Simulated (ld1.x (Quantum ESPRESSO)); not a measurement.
# Pt: generating and testing a TM potential

Do these settings give a usable potential? It is generated, then checked for transferability, scattering, ghosts and hardness.

Program: ld1.x (Quantum ESPRESSO) 7.5. Reference atom: LDA (PZ), scalar-relativistic, spherical and spin-unpolarised. All values are calculated.

## (1) Settings

Typed settings, in words:

```
element                        : platinum (Pt, Z = 78)
type                           : norm-conserving Troullier–Martins (Kleinman–Bylander form)
frozen core                    : [Kr] 4d10 4f14
valence charge                 : 18
reference configuration        : 5s2 5p6 5d9 6s0 6p1
partial waves                  : 5s (bound): rc 1.20 bohr; 5d (bound): rc 1.40 bohr; 5p (bound): rc 1.55 bohr
occupied shells without a wave : 6p
local potential                : the p channel
core correction                : Bessel-smoothed model core, default radius (core density twice the valence density)
```

An earlier all-electron run gives the scale for the radii.

All-electron outer shells of the reference configuration (LDA (PZ), scalar-relativistic, ld1.x):

```tsv
shell	level (eV)	outermost node (bohr)	outermost maximum (bohr)
4d	-308.78	0.20	0.42
5s	-104.21	0.49	0.87
4f	-72.50	–	0.38
5p	-58.31	0.53	0.98
5d	-8.30	0.57	1.26
6s	-7.43	1.14	2.32
6p	-2.03	1.36	3.38
```

## (2) Generating the potential

Input file Pt.in:

```
 &input
   title='Pt', zed=78., rel=1, dft='PZ', iswitch=3,
   config='[Xe] 4f14 5d9 6s0 6p1',
   nld=3, rlderiv=1.70, eminld=-10.0, emaxld=5.0, deld=0.04
 /
 &inputp
   pseudotype=2, tm=.true., lloc=1,
   nlcc=.true., new_core_ps=.true.,
   file_pseudopw='Pt.UPF', file_wfcaegen='ae.wfc', file_wfcncgen='nc.wfc', file_beta='beta', file_chi='chi'
 /
3
5S  1  0   2.00   0.00  1.20  1.20  0.0
5D  3  2   9.00   0.00  1.40  1.40  0.0
5P  2  1   6.00   0.00  1.55  1.55  0.0
 &test
   configts(1)='5s2 5p6 5d9 6s0 6p1'
 /
```

The run is started by

```bash
ld1.x < Pt.in > Pt.out
```

Output in Pt.out (without the banner and most projector matrices):

```text
     Program LD1 v.7.5
     --------------------------- All-electron run ----------------------------

     Pt
     scalar relativistic calculation

     atomic number is 78.00
     dft =PZ   lsd =0 sic =0 latt =0  beta=0.20 tr2=1.0E-14
     Exchange-correlation= PZ
                           (   1   1   0   0   0   0   0)
     mesh =1277 r(mesh) =  98.81913 a.u. xmin = -7.00 dx = 0.01250
     1 Ry =  13.60569312 eV, c = 137.03599908

     n l     nl                  e(Ry)          e(Ha)          e(eV)
     1 0     1S 1( 2.00)     -5760.6527     -2880.3263    -78377.6723
     2 0     2S 1( 2.00)     -1012.2061      -506.1031    -13771.7657
     2 1     2P 1( 6.00)      -877.5026      -438.7513    -11939.0315
     3 0     3S 1( 2.00)      -237.8464      -118.9232     -3236.0646
     3 1     3P 1( 6.00)      -198.6290       -99.3145     -2702.4853
     4 0     4S 1( 2.00)       -51.1770       -25.5885      -696.2981
     4 1     4P 1( 6.00)       -38.3130       -19.1565      -521.2744
     3 2     3D 1(10.00)      -156.0526       -78.0263     -2123.2031
     5 0     5S 1( 2.00)        -7.6595        -3.8298      -104.2133
     5 1     5P 1( 6.00)        -4.2860        -2.1430       -58.3141
     4 2     4D 1(10.00)       -22.6948       -11.3474      -308.7785
     4 3     4F 1(14.00)        -5.3289        -2.6645       -72.5035
     5 2     5D 1( 9.00)        -0.6103        -0.3052        -8.3036
     6 0     6S 1( 0.00)        -0.5460        -0.2730        -7.4288
     6 1     6P 1( 1.00)        -0.1489        -0.0745        -2.0264

     final scf error:  9.1E-15 reached in  29 iterations

     Etot =  -36806.105341 Ry,  -18403.052670 Ha, -500772.574317 eV

     Ekin =   41049.006777 Ry,   20524.503389 Ha,  558500.189214 eV
     Encl =  -91479.587724 Ry,  -45739.793862 Ha,-1244643.197590 eV
     Eh   =   14312.170418 Ry,    7156.085209 Ha,  194726.998637 eV
     Exc  =    -687.694812 Ry,    -343.847406 Ha,   -9356.564578 eV

     normalization and overlap integrals

     s(1S/1S) =  1.000000  <r> =   0.0172  <r2> =    0.0004  r(max) =   0.0106
     s(2S/2S) =  1.000000  <r> =   0.0724  <r2> =    0.0062  r(max) =   0.0612
     s(2P/2P) =  1.000000  <r> =   0.0652  <r2> =    0.0052  r(max) =   0.0507
     s(3S/3S) =  1.000000  <r> =   0.1872  <r2> =    0.0401  r(max) =   0.1726
     s(3P/3P) =  1.000000  <r> =   0.1883  <r2> =    0.0411  r(max) =   0.1726
     s(4S/4S) =  1.000000  <r> =   0.4153  <r2> =    0.1947  r(max) =   0.3890
     s(4P/4P) =  1.000000  <r> =   0.4422  <r2> =    0.2223  r(max) =   0.4089
     s(3D/3D) =  1.000000  <r> =   0.1705  <r2> =    0.0340  r(max) =   0.1396
     s(5S/5S) =  1.000000  <r> =   0.9514  <r2> =    1.0164  r(max) =   0.8657
     s(5P/5P) =  1.000000  <r> =   1.1036  <r2> =    1.3801  r(max) =   0.9810
     s(4D/4D) =  1.000000  <r> =   0.4685  <r2> =    0.2538  r(max) =   0.4193
     s(4F/4F) =  1.000000  <r> =   0.5162  <r2> =    0.3248  r(max) =   0.3842
     s(5D/5D) =  1.000000  <r> =   1.6726  <r2> =    3.3778  r(max) =   1.2596
     s(6S/6S) =  1.000000  <r> =   2.8267  <r2> =    9.1648  r(max) =   2.3240
     s(6P/6P) =  1.000000  <r> =   4.4416  <r2> =   23.3197  r(max) =   3.3814

     ------------------------ End of All-electron run ------------------------

     --------------------- Generating NC pseudopotential ---------------------

      Generating local pot.: lloc=1, matching radius rcloc =   1.5500

      Computing core charge for nlcc:

       r > 0.75 : true rho core
      Core charge pseudized with two Bessel functions
      Integrated core pseudo-charge :  32.54

      Wfc   5S  rcut= 1.213  Using Troullier-Martins method

      Wfc   5D  rcut= 1.410  Using Troullier-Martins method

     ------------------- End of pseudopotential generation -------------------

     [... the all-electron block is printed once more ...]


     Computing logarithmic derivative in   1.68972

       Warning: n=2, l=0 expected 1 nodes, found 2
       Setting wfc to zero for this iteration
       (This warning will only be printed once per wavefunction)

     Computing logarithmic derivative in   1.68972
     Computing the partial wave expansion
     R is outside the sphere for l=    0 j= 0.00
       no projector for channel:   1
     R is outside the sphere for l=    2 j= 0.00

     ---------------------- Testing the pseudopotential ----------------------

     Pt
     scalar relativistic calculation

     atomic number is 78.00   valence charge is 18.00
     dft =PZ   lsd =0 sic =0 latt =0  beta=0.20 tr2=1.0E-14
     mesh =1277 r(mesh) =  98.81913 xmin = -7.00 dx = 0.01250

     n l     nl             e AE (Ry)        e PS (Ry)    De AE-PS (Ry)
     1 0     5S   1( 2.00)       -7.65954       -7.65958        0.00004
     2 1     5P   1( 6.00)       -4.28601       -4.28602        0.00001
     3 2     5D   1( 9.00)       -0.61030       -0.61029       -0.00001
     2 0     6S   1( 0.00)       -0.54601       -0.54601        0.00000
     3 1     6P   1( 1.00)       -0.14894       -0.15697        0.00803  !

     eps = 6.6E-15  iter = 28

     Etot =  -36806.105341 Ry,  -18403.052670 Ha, -500772.574317 eV
     Etotps =  -379.675833 Ry,    -189.837916 Ha,   -5165.752865 eV

     Ekin =      75.553376 Ry,      37.776688 Ha,    1027.956044 eV
     Encl =    -488.100519 Ry,    -244.050260 Ha,   -6640.945878 eV
     Ehrt =     200.620470 Ry,     100.310235 Ha,    2729.580551 eV
     Ecxc =    -167.946736 Ry,     -83.973368 Ha,   -2285.031757 eV
     (Ecc =    -137.317674 Ry,     -68.658837 Ha,   -1868.302131 eV)
     Epseu=       0.197577 Ry,       0.098789 Ha,       2.688175 eV

     ---------------------- End of pseudopotential test ----------------------
```

It took 3.3 s on 1 thread, shared host. This counts the later configuration tests of the new file too.

Partial waves on a coarse radial grid (AE all-electron, PS pseudo):

| r (bohr) | 5s AE | 5s PS | 5d AE | 5d PS |
| --- | --- | --- | --- | --- |
| 0.078 | -0.0427 | 0.0696 | 0.2294 | 0.0010 |
| 0.155 | 0.4362 | 0.1425 | 0.1697 | 0.0078 |
| 0.232 | -0.2069 | 0.2240 | -0.1510 | 0.0255 |
| 0.310 | -0.6616 | 0.3200 | -0.3660 | 0.0583 |
| 0.388 | -0.5624 | 0.4335 | -0.3846 | 0.1083 |
| 0.465 | -0.1497 | 0.5649 | -0.2659 | 0.1746 |
| 0.542 | 0.3274 | 0.7130 | -0.0816 | 0.2555 |
| 0.620 | 0.7353 | 0.8707 | 0.1207 | 0.3482 |
| 0.698 | 1.0172 | 1.0182 | 0.3093 | 0.4462 |
| 0.775 | 1.1728 | 1.1313 | 0.4681 | 0.5416 |
| 0.852 | 1.2283 | 1.1922 | 0.5954 | 0.6295 |
| 0.930 | 1.2101 | 1.1923 | 0.6929 | 0.7058 |
| 1.008 | 1.1426 | 1.1375 | 0.7621 | 0.7656 |
| 1.085 | 1.0478 | 1.0471 | 0.8067 | 0.8071 |
| 1.162 | 0.9397 | 0.9397 | 0.8320 | 0.8319 |
| 1.240 | 0.8272 | 0.8272 | 0.8420 | 0.8419 |
| 1.318 | 0.7183 | 0.7183 | 0.8398 | 0.8398 |
| 1.395 | 0.6182 | 0.6182 | 0.8285 | 0.8285 |
| 1.472 | 0.5277 | 0.5277 | 0.8104 | 0.8104 |
| 1.550 | 0.4463 | 0.4463 | 0.7872 | 0.7872 |
| 1.628 | 0.3752 | 0.3752 | 0.7605 | 0.7605 |
| 1.705 | 0.3147 | 0.3147 | 0.7319 | 0.7319 |
| 1.782 | 0.2629 | 0.2629 | 0.7019 | 0.7019 |
| 1.860 | 0.2183 | 0.2183 | 0.6708 | 0.6708 |
| 1.938 | 0.1808 | 0.1808 | 0.6396 | 0.6396 |
| 2.015 | 0.1497 | 0.1497 | 0.6090 | 0.6090 |

(Continued in part 2 of 2.)
